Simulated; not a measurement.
# Be3BAs: a trial structure relaxed, part 2 of 3

The task: take a trial cell of Be3BAs to zero force and stress.

DFT PBE, scalar-relativistic, plane waves, PAW. Earlier steps stand in the parts before.

### 3 A loose first relaxation

input.yaml reads:

```yaml
crystal:
  lattice:
    - [3.62237245, 0.0, 0.0]
    - [0.0, 3.62237245, 0.0]
    - [0.0, 0.0, 3.67460324]
  atoms:
    - { symbol: Be, position: [0.0, 0.5, 0.54121125] }
    - { symbol: Be, position: [0.5, 0.0, 0.45878875] }
    - { symbol: Be, position: [0.5, 0.5, 0.0] }
    - { symbol: B, position: [0.5, 0.5, 0.5] }
    - { symbol: As, position: [0.0, 0.0, 0.0] }
basis:
  ecutwfc: 420
kpoints:
  mp_grid: { grid: [6, 6, 6] }
hamiltonian:
  xc: pbe
scf:
  occupations: { method: gaussian, width: 0.1 }
  lower_state_search: "off"
output:
  forces: true
  stress: true
  eigenvalues: true
relax:
  adjacent_minimum: "off"
  f_tol: 0.04
  max_steps: 70
  cell: { stress_tol: 0.4 }
```

On the command line:

```console
dft run input.yaml --threads 1 --pin off --max-ram 2048MiB --backend cpu --events-out ev --progress --plain --runs-dir out
```

What it wrote:

```text
Warning: RAYON_NUM_THREADS=1 ignored (pool sized by the plan → 1); use --threads N
Engine: dft, aarch64-unknown-linux-gnu
Pseudopotentials: kind: paw
Pseudopotential: Be, paw, valence charge 2, recommended cutoff 420 eV (normal), Be.paw
Pseudopotential: B, paw, valence charge 3, recommended cutoff 420 eV (normal), B.paw
Pseudopotential: As, paw, valence charge 15, recommended cutoff 420 eV (normal), As.paw
Functional definition: PBE
  parameter kappa = 0.804
  parameter beta = 0.06672455060314922
  exchange = pbe_x(kappa = kappa, mu = beta*pi^2/3)
  correlation = pbe_c(beta = beta)
Crystal: 5 atoms, lattice volume = 48.217 Å³
Basis set: ecut = 420 eV, 933 PW (Γ), exchange–correlation on 50×50×50 points (8 copies of the dense FFT grid, shifted against one another)
Bands: 17, of which v1, the nominal top of the filled ones, is band 12 counted from 1 (11 counted from 0)
Symmetry: 8 space group operations
Space group: P-4m2 (ITA 115), of the structure as read, at distance tolerance 3.6e-5 Å
k-points: 40 of 216 (time reversal used)
Non-local potential: Be, projectors of the file, l = 0: 2, l = 1: 2, l = 2: 1
Non-local potential: B, projectors of the file, l = 0: 2, l = 1: 2, l = 2: 1
Non-local potential: As, projectors of the file, l = 0: 2, l = 1: 2, l = 2: 3, l = 3: 1
PAW form: soft (Blöchl's): semilocal exchange-correlation on the pseudo side does not see the compensation charge
PAW one-centre angular grid: Be, 110 points (default); XC on 64 Gauss nodes
PAW one-centre angular grid: B, 110 points (default); XC on 64 Gauss nodes
PAW one-centre angular grid: As, 590 points (default); XC on 64 Gauss nodes
Initial density: superposition of atomic densities (neutral atoms: chi_scale 0, normalization atom), corrected by the library's trained network
Initial wavefunctions: pseudopotential atomic-orbital guess
Functional: x = pbe(κ = 0.804, μ = 0.2195149727645171), c = pbe(β = 0.06672455060314922)
SCF iter   1: F=—  HF=-5288.089898 eV  |F-HF|=—  |Δ(HF+E_count)|=         —  Δρ=4.81e-3  dr2=2.55e-2  ethr=1.77e-3  ⟨swp⟩=5.2  Hψ=3623  notcnv=0
preconditioner: auto → none  [insulator: Δε(μ)=0.106 eV  Ē_g=9.556 eV  σ=0.100 eV  W_gap=0.54  n_scr=6 (ndim 8)  ℏωp=20.0 eV  f_vac=0.000  D(μ)=0.79/eV (n_scr^D=2)  ε∞_Penn≈5.4]
SCF iter   2: F=—  HF=-5288.083240 eV  |F-HF|=—  |Δ(HF+E_count)|=   6.66e-3  Δρ=1.56e-3  dr2=1.76e-3  ethr=1.06e-4  ⟨swp⟩=1.0  Hψ=1000  notcnv=0
SCF iter   3: F=—  HF=-5288.082743 eV  |F-HF|=—  |Δ(HF+E_count)|=   4.97e-4  Δρ=3.08e-4  dr2=2.00e-5  ethr=7.32e-6  ⟨swp⟩=2.2  Hψ=803  notcnv=0
SCF iter   4: F=—  HF=-5288.082920 eV  |F-HF|=—  |Δ(HF+E_count)|=   1.77e-4  Δρ=8.37e-5  dr2=1.66e-6  ethr=8.35e-8  ⟨swp⟩=2.0  Hψ=1135  notcnv=0
iter 5 did not close the SCF: its close was put off for the readings that it lacked (scf_convergence_deferred on its scf_iter line)
SCF iter   5: F=-5288.082920 eV  HF=-5288.082920 eV  |F-HF|=8.25e-9  |Δ(HF+E_count)|=   3.06e-7  Δρ=1.16e-5  dr2=3.18e-8  ethr=6.90e-9  ⟨swp⟩=2.0  Hψ=1125  notcnv=0
SCF iter   6: F=-5288.082920 eV  HF=-5288.082920 eV  |F-HF|=3.73e-10  |Δ(HF+E_count)|=   1.58e-8  Δρ=1.67e-6  dr2=5.89e-10  ethr=1.33e-10  ⟨swp⟩=3.6  Hψ=2166  notcnv=0
SCF 1 converged in 6 iterations: F = -5288.082920 eV  dr2 = 5.89e-10
relax step   1: F+E_penalty+E_count = -5288.08291969 eV  Δ(F+E_penalty+E_count) = +0.000e0 eV  max|allowed force component| = 3.452e-1 eV/Å  Δτ_max = 0.0000 Å  P = +14.799 GPa  Ω = 48.217 Å³  (6 SCF iters, dr2 threshold 1.00e-7 eV, accepted)
Crystal: 5 atoms, lattice volume = 51.998 Å³
Basis set: ecut = 420 eV, 1021 PW (Γ), exchange–correlation on 50×50×50 points (8 copies of the dense FFT grid, shifted against one another)
Initial density: handed on by an earlier stage of this run
Initial wavefunctions: those handed on with the density
iter 1 solved again at ethr=8.93e-4 eV; its pass at ethr=3.10e-3 eV (dr2=2.14e-1 eV) is discarded
SCF iter   1: F=—  HF=-5288.388732 eV  |F-HF|=—  |Δ(HF+E_count)|=         —  Δρ=1.24e-2  dr2=2.15e-1  ethr=8.93e-4  ⟨swp⟩=1.0  Hψ=4236  notcnv=0
preconditioner: auto → Kerker (q_TF=auto, 2.398 Å⁻¹)  [metal: Δε(μ)=0.060 eV  Ē_g=9.120 eV  σ=0.100 eV  W_gap=0.32  n_scr=18 (ndim 8)  ℏωp=19.3 eV  f_vac=0.000  D(μ)=1.02/eV (n_scr^D=6)]
SCF iter   2: F=—  HF=-5288.341070 eV  |F-HF|=—  |Δ(HF+E_count)|=   4.77e-2  Δρ=5.51e-3  dr2=4.56e-2  ethr=8.93e-4  ⟨swp⟩=2.0  Hψ=904  notcnv=0
SCF iter   3: F=—  HF=-5288.328292 eV  |F-HF|=—  |Δ(HF+E_count)|=   1.28e-2  Δρ=1.40e-3  dr2=1.47e-3  ethr=1.90e-4  ⟨swp⟩=2.7  Hψ=1175  notcnv=0
SCF iter   4: F=—  HF=-5288.327670 eV  |F-HF|=—  |Δ(HF+E_count)|=   6.23e-4  Δρ=7.79e-4  dr2=3.01e-4  ethr=6.13e-6  ⟨swp⟩=2.0  Hψ=1189  notcnv=0
SCF iter   5: F=—  HF=-5288.327800 eV  |F-HF|=—  |Δ(HF+E_count)|=   1.30e-4  Δρ=1.46e-4  dr2=1.14e-5  ethr=1.25e-6  ⟨swp⟩=2.1  Hψ=920  notcnv=0
SCF iter   6: F=-5288.327798 eV  HF=-5288.327798 eV  |F-HF|=4.92e-8  |Δ(HF+E_count)|=   1.55e-6  Δρ=2.20e-5  dr2=2.36e-7  ethr=2.08e-9  ⟨swp⟩=4.5  Hψ=3629  notcnv=0
SCF 2 converged in 6 iterations: F = -5288.327798 eV  dr2 = 2.36e-7
relax step   2: F+E_penalty+E_count = -5288.32779795 eV  Δ(F+E_penalty+E_count) = -2.449e-1 eV  max|allowed force component| = 3.759e-1 eV/Å  Δτ_max = 0.0390 Å  P = +4.237 GPa  Ω = 51.998 Å³  energy of the carried Pulay correction = -1.719e-3 eV  (6 SCF iters, dr2 threshold 5.00e-7 eV, accepted)
Crystal: 5 atoms, lattice volume = 54.333 Å³
Basis set: ecut = 420 eV, 1029 PW (Γ), exchange–correlation on 50×50×50 points (8 copies of the dense FFT grid, shifted against one another)
iter 1 solved again at ethr=4.42e-4 eV; its pass at ethr=3.10e-3 eV (dr2=1.06e-1 eV) is discarded
SCF iter   1: F=—  HF=-5288.446701 eV  |F-HF|=—  |Δ(HF+E_count)|=         —  Δρ=8.88e-3  dr2=1.06e-1  ethr=4.42e-4  ⟨swp⟩=1.0  Hψ=4345  notcnv=0
preconditioner: auto → Resta (q_TF=auto, 2.381 Å⁻¹)  ε∞=5.5  [insulator: Δε(μ)=0.143 eV  Ē_g=8.903 eV  σ=0.100 eV  W_gap=0.66  n_scr=18 (ndim 8)  ℏωp=18.8 eV  f_vac=0.000  D(μ)=0.91/eV (n_scr^D=6)  ε∞_Penn≈5.5]
SCF iter   2: F=—  HF=-5288.420458 eV  |F-HF|=—  |Δ(HF+E_count)|=   2.62e-2  Δρ=2.99e-3  dr2=9.86e-3  ethr=4.42e-4  ⟨swp⟩=2.0  Hψ=956  notcnv=0
preconditioner: auto → Kerker (q_TF=auto, 2.381 Å⁻¹)  [metal: Δε(μ)=0.082 eV  Ē_g=8.908 eV  σ=0.100 eV  W_gap=0.43  n_scr=18 (ndim 8)  ℏωp=18.8 eV  f_vac=0.000  D(μ)=0.96/eV (n_scr^D=6)]
SCF iter   3: F=—  HF=-5288.417777 eV  |F-HF|=—  |Δ(HF+E_count)|=   2.68e-3  Δρ=1.16e-3  dr2=9.09e-4  ethr=4.11e-5  ⟨swp⟩=2.0  Hψ=1153  notcnv=0
SCF iter   4: F=—  HF=-5288.417504 eV  |F-HF|=—  |Δ(HF+E_count)|=   2.73e-4  Δρ=6.06e-4  dr2=2.38e-4  ethr=3.79e-6  ⟨swp⟩=2.1  Hψ=997  notcnv=0
SCF iter   5: F=—  HF=-5288.417490 eV  |F-HF|=—  |Δ(HF+E_count)|=   1.44e-5  Δρ=9.19e-5  dr2=4.15e-6  ethr=9.92e-7  ⟨swp⟩=2.3  Hψ=892  notcnv=0
SCF iter   6: F=-5288.417488 eV  HF=-5288.417488 eV  |F-HF|=1.16e-7  |Δ(HF+E_count)|=   1.65e-6  Δρ=1.64e-5  dr2=1.17e-7  ethr=2.08e-9  ⟨swp⟩=7.2  Hψ=3863  notcnv=0
SCF 3 converged in 6 iterations: F = -5288.417488 eV  dr2 = 1.17e-7
relax step   3: F+E_penalty+E_count = -5288.41748829 eV  Δ(F+E_penalty+E_count) = -8.969e-2 eV  max|allowed force component| = 4.042e-1 eV/Å  Δτ_max = 0.0789 Å  P = -0.680 GPa  Ω = 54.333 Å³  energy of the carried Pulay correction = -2.717e-3 eV  (6 SCF iters, dr2 threshold 5.00e-7 eV, accepted)
Crystal: 5 atoms, lattice volume = 56.756 Å³
Basis set: ecut = 420 eV, 1109 PW (Γ), exchange–correlation on 50×50×50 points (8 copies of the dense FFT grid, shifted against one another)
iter 1 solved again at ethr=1.28e-3 eV; its pass at ethr=3.10e-3 eV (dr2=3.07e-1 eV) is discarded
SCF iter   1: F=—  HF=-5288.585362 eV  |F-HF|=—  |Δ(HF+E_count)|=         —  Δρ=1.56e-2  dr2=3.07e-1  ethr=1.28e-3  ⟨swp⟩=1.0  Hψ=4793  notcnv=0
preconditioner: auto → Kerker (q_TF=auto, 2.364 Å⁻¹)  [metal: Δε(μ)=0.052 eV  Ē_g=8.759 eV  σ=0.100 eV  W_gap=0.29  n_scr=18 (ndim 8)  ℏωp=18.4 eV  f_vac=0.000  D(μ)=1.94/eV (n_scr^D=18)]
SCF iter   2: F=—  HF=-5288.523812 eV  |F-HF|=—  |Δ(HF+E_count)|=   6.16e-2  Δρ=7.66e-3  dr2=7.11e-2  ethr=1.28e-3  ⟨swp⟩=2.2  Hψ=915  notcnv=0
SCF iter   3: F=—  HF=-5288.506889 eV  |F-HF|=—  |Δ(HF+E_count)|=   1.69e-2  Δρ=1.91e-3  dr2=3.32e-3  ethr=2.96e-4  ⟨swp⟩=2.2  Hψ=1358  notcnv=0  defer=1
SCF iter   4: F=—  HF=-5288.504717 eV  |F-HF|=—  |Δ(HF+E_count)|=   2.17e-3  Δρ=1.08e-3  dr2=9.75e-4  ethr=1.38e-5  ⟨swp⟩=2.1  Hψ=1207  notcnv=0  defer=1
SCF iter   5: F=—  HF=-5288.504406 eV  |F-HF|=—  |Δ(HF+E_count)|=   3.11e-4  Δρ=1.88e-4  dr2=2.20e-5  ethr=4.06e-6  ⟨swp⟩=2.4  Hψ=917  notcnv=0  defer=1
SCF iter   6: F=—  HF=-5288.504365 eV  |F-HF|=—  |Δ(HF+E_count)|=   4.12e-5  Δρ=5.33e-5  dr2=1.53e-6  ethr=9.18e-8  ⟨swp⟩=2.0  Hψ=1133  notcnv=0  defer=1
SCF iter   7: F=-5288.504365 eV  HF=-5288.504365 eV  |F-HF|=1.07e-7  |Δ(HF+E_count)|=   2.94e-7  Δρ=1.01e-5  dr2=5.85e-8  ethr=2.08e-9  ⟨swp⟩=6.6  Hψ=3491  notcnv=0
SCF 4 converged in 7 iterations: F = -5288.504365 eV  dr2 = 5.85e-8
relax step   4: F+E_penalty+E_count = -5288.50436514 eV  Δ(F+E_penalty+E_count) = -8.688e-2 eV  max|allowed force component| = 8.385e-2 eV/Å  Δτ_max = 0.1951 Å  P = -4.377 GPa  Ω = 56.756 Å³  energy of the carried Pulay correction = -3.706e-3 eV  (7 SCF iters, dr2 threshold 5.00e-7 eV, accepted)
Crystal: 5 atoms, lattice volume = 56.198 Å³
Basis set: ecut = 420 eV, 1093 PW (Γ), exchange–correlation on 50×50×50 points (8 copies of the dense FFT grid, shifted against one another)
iter 1 solved again at ethr=3.30e-5 eV; its pass at ethr=3.10e-3 eV (dr2=7.92e-3 eV) is discarded
SCF iter   1: F=—  HF=-5288.539853 eV  |F-HF|=—  |Δ(HF+E_count)|=         —  Δρ=3.39e-3  dr2=7.94e-3  ethr=3.30e-5  ⟨swp⟩=1.1  Hψ=4418  notcnv=0
preconditioner: auto → Kerker (q_TF=auto, 2.368 Å⁻¹)  [metal: Δε(μ)=0.023 eV  Ē_g=8.844 eV  σ=0.100 eV  W_gap=0.13  n_scr=14 (ndim 8)  ℏωp=18.5 eV  f_vac=0.000  D(μ)=2.38/eV (n_scr^D=18)]
SCF iter   2: F=—  HF=-5288.538150 eV  |F-HF|=—  |Δ(HF+E_count)|=   1.70e-3  Δρ=1.96e-3  dr2=2.57e-3  ethr=3.30e-5  ⟨swp⟩=1.0  Hψ=680  notcnv=0
SCF iter   3: F=—  HF=-5288.537472 eV  |F-HF|=—  |Δ(HF+E_count)|=   6.78e-4  Δρ=3.11e-4  dr2=6.50e-5  ethr=1.07e-5  ⟨swp⟩=2.1  Hψ=1136  notcnv=0
SCF iter   4: F=—  HF=-5288.537494 eV  |F-HF|=—  |Δ(HF+E_count)|=   2.25e-5  Δρ=1.82e-4  dr2=2.07e-5  ethr=2.71e-7  ⟨swp⟩=2.0  Hψ=1160  notcnv=0
SCF iter   5: F=—  HF=-5288.537493 eV  |F-HF|=—  |Δ(HF+E_count)|=   1.03e-6  Δρ=4.52e-5  dr2=1.23e-6  ethr=8.61e-8  ⟨swp⟩=2.6  Hψ=1163  notcnv=0
SCF iter   6: F=-5288.537493 eV  HF=-5288.537493 eV  |F-HF|=5.30e-8  |Δ(HF+E_count)|=   2.92e-7  Δρ=1.60e-5  dr2=1.55e-7  ethr=2.08e-9  ⟨swp⟩=5.3  Hψ=3280  notcnv=0
SCF 5 converged in 6 iterations: F = -5288.537493 eV  dr2 = 1.55e-7
relax step   5: F+E_penalty+E_count = -5288.53749279 eV  Δ(F+E_penalty+E_count) = -3.313e-2 eV  max|allowed force component| = 1.088e-1 eV/Å  Δτ_max = 0.0108 Å  P = -3.420 GPa  Ω = 56.198 Å³  energy of the carried Pulay correction = -3.482e-3 eV  (6 SCF iters, dr2 threshold 5.00e-7 eV, accepted)
Crystal: 5 atoms, lattice volume = 54.131 Å³
Basis set: ecut = 420 eV, 1037 PW (Γ), exchange–correlation on 50×50×50 points (8 copies of the dense FFT grid, shifted against one another)
iter 1 solved again at ethr=8.11e-5 eV; its pass at ethr=3.10e-3 eV (dr2=1.95e-2 eV) is discarded
SCF iter   1: F=—  HF=-5288.570880 eV  |F-HF|=—  |Δ(HF+E_count)|=         —  Δρ=4.53e-3  dr2=1.99e-2  ethr=8.11e-5  ⟨swp⟩=1.5  Hψ=4445  notcnv=0
preconditioner: auto → Kerker (q_TF=auto, 2.382 Å⁻¹)  [metal: Δε(μ)=0.018 eV  Ē_g=9.086 eV  σ=0.100 eV  W_gap=0.10  n_scr=14 (ndim 8)  ℏωp=18.9 eV  f_vac=0.000  D(μ)=2.62/eV (n_scr^D=26)]
SCF iter   2: F=—  HF=-5288.566414 eV  |F-HF|=—  |Δ(HF+E_count)|=   4.47e-3  Δρ=2.65e-3  dr2=6.52e-3  ethr=8.11e-5  ⟨swp⟩=1.1  Hψ=718  notcnv=0
SCF iter   3: F=—  HF=-5288.564670 eV  |F-HF|=—  |Δ(HF+E_count)|=   1.74e-3  Δρ=6.88e-4  dr2=3.67e-4  ethr=2.72e-5  ⟨swp⟩=2.2  Hψ=1151  notcnv=0
SCF iter   4: F=—  HF=-5288.564332 eV  |F-HF|=—  |Δ(HF+E_count)|=   3.38e-4  Δρ=3.67e-4  dr2=9.73e-5  ethr=1.53e-6  ⟨swp⟩=2.0  Hψ=1159  notcnv=0
SCF iter   5: F=—  HF=-5288.564696 eV  |F-HF|=—  |Δ(HF+E_count)|=   3.64e-4  Δρ=8.36e-5  dr2=3.50e-6  ethr=4.05e-7  ⟨swp⟩=2.7  Hψ=1161  notcnv=0
SCF iter   6: F=-5288.564693 eV  HF=-5288.564693 eV  |F-HF|=1.02e-8  |Δ(HF+E_count)|=   2.78e-6  Δρ=1.99e-5  dr2=2.42e-7  ethr=2.08e-9  ⟨swp⟩=7.0  Hψ=3799  notcnv=0
SCF 6 converged in 6 iterations: F = -5288.564693 eV  dr2 = 2.42e-7
relax step   6: F+E_penalty+E_count = -5288.56469346 eV  Δ(F+E_penalty+E_count) = -2.720e-2 eV  max|allowed force component| = 8.963e-2 eV/Å  Δτ_max = 0.0456 Å  P = +0.788 GPa  Ω = 54.131 Å³  energy of the carried Pulay correction = -2.632e-3 eV  (6 SCF iters, dr2 threshold 5.00e-7 eV, accepted)
Crystal: 5 atoms, lattice volume = 54.539 Å³
Basis set: ecut = 420 eV, 1061 PW (Γ), exchange–correlation on 50×50×50 points (8 copies of the dense FFT grid, shifted against one another)
iter 1 solved again at ethr=7.98e-6 eV; its pass at ethr=3.10e-3 eV (dr2=1.91e-3 eV) is discarded
SCF iter   1: F=—  HF=-5288.567517 eV  |F-HF|=—  |Δ(HF+E_count)|=         —  Δρ=1.64e-3  dr2=2.04e-3  ethr=7.98e-6  ⟨swp⟩=2.0  Hψ=4128  notcnv=0
preconditioner: auto → Kerker (q_TF=auto, 2.379 Å⁻¹)  [metal: Δε(μ)=0.029 eV  Ē_g=9.040 eV  σ=0.100 eV  W_gap=0.16  n_scr=14 (ndim 8)  ℏωp=18.8 eV  f_vac=0.000  D(μ)=2.62/eV (n_scr^D=26)]
SCF iter   2: F=—  HF=-5288.567084 eV  |F-HF|=—  |Δ(HF+E_count)|=   4.33e-4  Δρ=9.92e-4  dr2=7.80e-4  ethr=7.98e-6  ⟨swp⟩=1.0  Hψ=680  notcnv=0
SCF iter   3: F=—  HF=-5288.566830 eV  |F-HF|=—  |Δ(HF+E_count)|=   2.53e-4  Δρ=1.19e-4  dr2=9.14e-6  ethr=3.25e-6  ⟨swp⟩=2.0  Hψ=896  notcnv=0
SCF iter   4: F=—  HF=-5288.567199 eV  |F-HF|=—  |Δ(HF+E_count)|=   3.69e-4  Δρ=5.00e-5  dr2=2.16e-6  ethr=3.81e-8  ⟨swp⟩=2.0  Hψ=1149  notcnv=0
SCF iter   5: F=-5288.567197 eV  HF=-5288.567197 eV  |F-HF|=5.60e-8  |Δ(HF+E_count)|=   2.05e-6  Δρ=1.84e-5  dr2=1.90e-7  ethr=2.08e-9  ⟨swp⟩=3.5  Hψ=3258  notcnv=0
SCF 7 converged in 5 iterations: F = -5288.567197 eV  dr2 = 1.90e-7
relax step   7: F+E_penalty+E_count = -5288.56719703 eV  Δ(F+E_penalty+E_count) = -2.504e-3 eV  max|allowed force component| = 7.726e-4 eV/Å  Δτ_max = 0.0123 Å  P = -0.068 GPa  Ω = 54.539 Å³  energy of the carried Pulay correction = -2.803e-3 eV  (5 SCF iters, dr2 threshold 5.00e-7 eV, accepted)
Basis set: ecut = 420 eV, 1061 PW (Γ), exchange–correlation on 50×50×60 points (8 copies of the dense FFT grid, shifted against one another)
Initial wavefunctions: pseudopotential atomic-orbital guess (no wavefunctions were taken with the density)
iter 1 solved again at ethr=1.18e-7 eV; its pass at ethr=3.10e-3 eV (dr2=2.82e-5 eV) is discarded
SCF iter   1: F=—  HF=-5288.573260 eV  |F-HF|=—  |Δ(HF+E_count)|=         —  Δρ=2.61e-4  dr2=4.48e-6  ethr=1.18e-7  ⟨swp⟩=2.2  Hψ=5100  notcnv=0
preconditioner: auto → Kerker (q_TF=auto, 2.379 Å⁻¹)  [metal: Δε(μ)=0.007 eV  Ē_g=9.046 eV  σ=0.100 eV  W_gap=0.04  n_scr=14 (ndim 8)  ℏωp=18.8 eV  f_vac=0.000  D(μ)=2.60/eV (n_scr^D=26)]
SCF iter   2: F=—  HF=-5288.573268 eV  |F-HF|=—  |Δ(HF+E_count)|=   8.81e-6  Δρ=1.41e-4  dr2=1.27e-6  ethr=1.87e-8  ⟨swp⟩=2.0  Hψ=922  notcnv=0
SCF iter   3: F=—  HF=-5288.573279 eV  |F-HF|=—  |Δ(HF+E_count)|=   1.09e-5  Δρ=1.39e-5  dr2=2.88e-8  ethr=5.29e-9  ⟨swp⟩=2.0  Hψ=964  notcnv=0
SCF iter   4: F=—  HF=-5288.573279 eV  |F-HF|=—  |Δ(HF+E_count)|=   5.17e-8  Δρ=3.24e-6  dr2=6.11e-9  ethr=1.33e-11  ⟨swp⟩=4.4  Hψ=2386  notcnv=0
SCF iter   5: F=-5288.573279 eV  HF=-5288.573279 eV  |F-HF|=9.09e-12  |Δ(HF+E_count)|=  1.09e-10  Δρ=1.27e-6  dr2=1.17e-9  ethr=1.33e-11  ⟨swp⟩=4.0  Hψ=1995  notcnv=0
SCF 8 converged in 5 iterations: F = -5288.573279 eV  dr2 = 1.17e-9
relax step   8: F+E_penalty+E_count = -5288.57327934 eV  Δ(F+E_penalty+E_count) = -6.082e-3 eV  max|allowed force component| = 6.177e-4 eV/Å  Δτ_max = 0.0000 Å  P = +0.055 GPa  Ω = 54.539 Å³  stress off target by 1.93e-1 GPa  SCF on the basis re-selected at this cell (its energy is not comparable with the rows above)  (5 SCF iters)
basis re-selected at this cell: Δ(F+E_penalty+E_count) = -6.082e-3 eV, ΔP = +0.123 GPa vs the last step (what re-selecting the basis moved, of the pressure what is left beyond the Pulay correction that the steps carried, after the strain that the cell walked since its last selection, with what the two solves' SCF thresholds leave and, on support functions, any second-order correction that the steps lacked; it is no measure of the basis error at this ecutwfc). The dense FFT grid was sized anew with the basis: this SCF ran on 25×25×30 points, the steps before it on 25×25×25, so part of this shift can come from that change (see relax.cell in the input reference). This SCF's stress stands 1.93e-1 GPa from its target on what of the cell is left free (relax.cell.stress_tol is 4.00e-1 GPa) and its largest allowed force component is 6.18e-4 eV/Å (relax.f_tol is 4.00e-2 eV/Å): within both
SCF converged after 5 iterations
Free energy (F): -5288.573279 eV
Harris-Foulkes:  -5288.573279 eV  (|F-HF|=9.09e-12)
Internal energy: -5288.560257 eV  (E = F + TS)
E sigma→0 (E₀):  -5288.566768 eV
Entropy (-TS):   -0.013022 eV (-2.604 meV/atom)
Fermi energy:    8.485324 eV
--- Per-component energies (eV) ---
  E_band       = -222.392439
  E_kinetic    = 209.018839
  E_local      = -2000.096196  (includes V_loc(G=0)·N_el)
  E_nonlocal   = -644.572862
  E_hartree    = 1082.745307
  E_xc         = -168.953535
  E_vxc        = -177.630647  (∫ρ·V_xc dr)
  E_paw        = -2092.214166  (= ΣΔE_a)
  E_vpaw       = 225.397754  (= ΣTr[D̂ρ^β])
  E_aug_tail   = 0.000004  (compensation charges beyond the density's cutoff)
  E_ewald      = -1674.487649
  E_smearing   = -0.013022  (= −TS)
  E_closure    = 0.000000  (closes the sum)
  Σ components = -5288.573279   (vs F -5288.573279, Δ=0.00e0)
--- Forces (eV/Å), atoms counted from 1 ---
  atom   1  Be     0.00000000    -0.00000000    -0.00061765
  atom   2  Be     0.00000000    -0.00000000     0.00061765
  atom   3  Be     0.00000000    -0.00000000    -0.00000000
  atom   4  B      0.00000000    -0.00000000     0.00000000
  atom   5  As    -0.00000000     0.00000000     0.00000000
  max |Σ_I F_I| component: 1.72e-16 eV/Å
--- Stress (GPa, compression-positive) ---
       -0.014550      -0.000000      -0.000000
       -0.000000      -0.014550       0.000000
       -0.000000       0.000000       0.192996
  P = ⅓ Tr σ = 0.0546 GPa (0.546 kbar)
--- Band table (eV; the first three rows and the last of 40) ---
  k-point 0: bands = ["-27.0781", "-27.0746", "-27.0746", "-27.0662", "-27.0598", "-4.6309", "2.2169", "3.7054", "4.5441", "4.5441", "8.8395", "9.9088", "9.9847", "9.9847", "10.8124", "14.2070", "14.2070"]
  k-point 1: bands = ["-27.0779", "-27.0747", "-27.0747", "-27.0662", "-27.0598", "-4.4817", "1.1126", "4.6800", "4.7683", "4.7683", "9.2999", "9.2999", "9.3220", "9.3855", "11.1110", "14.3584", "14.3584"]
  k-point 2: bands = ["-27.0773", "-27.0748", "-27.0748", "-27.0662", "-27.0597", "-4.1094", "-0.2252", "5.4279", "5.4279", "5.8240", "7.9066", "7.9066", "8.3049", "10.0914", "12.4447", "14.1774", "14.9508"]
  k-point 39: bands = ["-27.0758", "-27.0758", "-27.0748", "-27.0622", "-27.0597", "-1.7292", "1.2132", "2.9176", "2.9176", "4.1362", "4.3321", "5.2888", "5.2888", "16.4533", "17.5087", "17.5262", "17.5262"]
--- Relaxed structure (7 steps of the walk, 7 accepted, 1 SCFs on fresh bases) ---
  F+E_penalty+E_count = -5288.57327934 eV   max|allowed force component| = 6.177e-4 eV/Å   (the final SCF, on the basis selected at the relaxed cell)
  cell:  # Å, volume = 54.5390 Å³
    - [3.6648604689554998, -3.833522625449585e-34, -1.245894853271115e-32]
    - [-3.833522625449585e-34, 3.6648604689554998, 0.0]
    - [-1.2638593429367995e-32, 0.0, 4.060616606877977]
  atoms:
    - { symbol: Be, position: [-1.2946320344786521e-33, 0.5, 0.6383940260206523] }
    - { symbol: Be, position: [0.5, -1.0691058840368783e-50, 0.36160597397934785] }
    - { symbol: Be, position: [0.5, 0.5, -3.0213412227469667e-18] }
    - { symbol: B, position: [0.5, 0.5, 0.5] }
    - { symbol: As, position: [-7.177631402653717e-35, 9.691355621035642e-85, -3.0213412227469667e-18] }
```

Run time: 37 s. Hardware: 1 thread of Arm Neoverse V2, shared host; peak memory 0.36 GiB.

Step by step:

| step | energy from step 1 (eV/cell) | largest force component (eV/Å) | pressure (GPa) | volume (Å³) |
| --- | --- | --- | --- | --- |
| 1 | 0.0000 | 0.3452 | 14.80 | 48.22 |
| 2 | -0.2449 | 0.3759 | 4.24 | 52.00 |
| 3 | -0.3346 | 0.4042 | -0.68 | 54.33 |
| 4 | -0.4214 | 0.0839 | -4.38 | 56.76 |
| 5 | -0.4546 | 0.1088 | -3.42 | 56.20 |
| 6 | -0.4818 | 0.0896 | 0.79 | 54.13 |
| 7 | -0.4843 | 0.0008 | -0.07 | 54.54 |
| 8 | -0.4904 | 0.0006 | 0.05 | 54.54 |

Step 1 is the start. Step 8 repeats the geometry before it on a plane-wave basis chosen anew for that cell, so its energy need not be comparable with the rows above.

|  | before | after | change |
| --- | --- | --- | --- |
| a (Å) | 3.622 | 3.665 | +1.2 % |
| b (Å) | 3.622 | 3.665 | +1.2 % |
| c (Å) | 3.675 | 4.061 | +10.5 % |
| volume (Å³/atom) | 9.64 | 10.91 | +13.1 % |
| shortest distance (Å) | 1.818 | 1.917 | +5.5 % |
| space group (0.01 Å) | P-4m2 | P-4m2 | same |

The run keeps the 8 symmetry operations of the start, so it could not have lowered the symmetry.

(Part 2 of 3 ends here.)
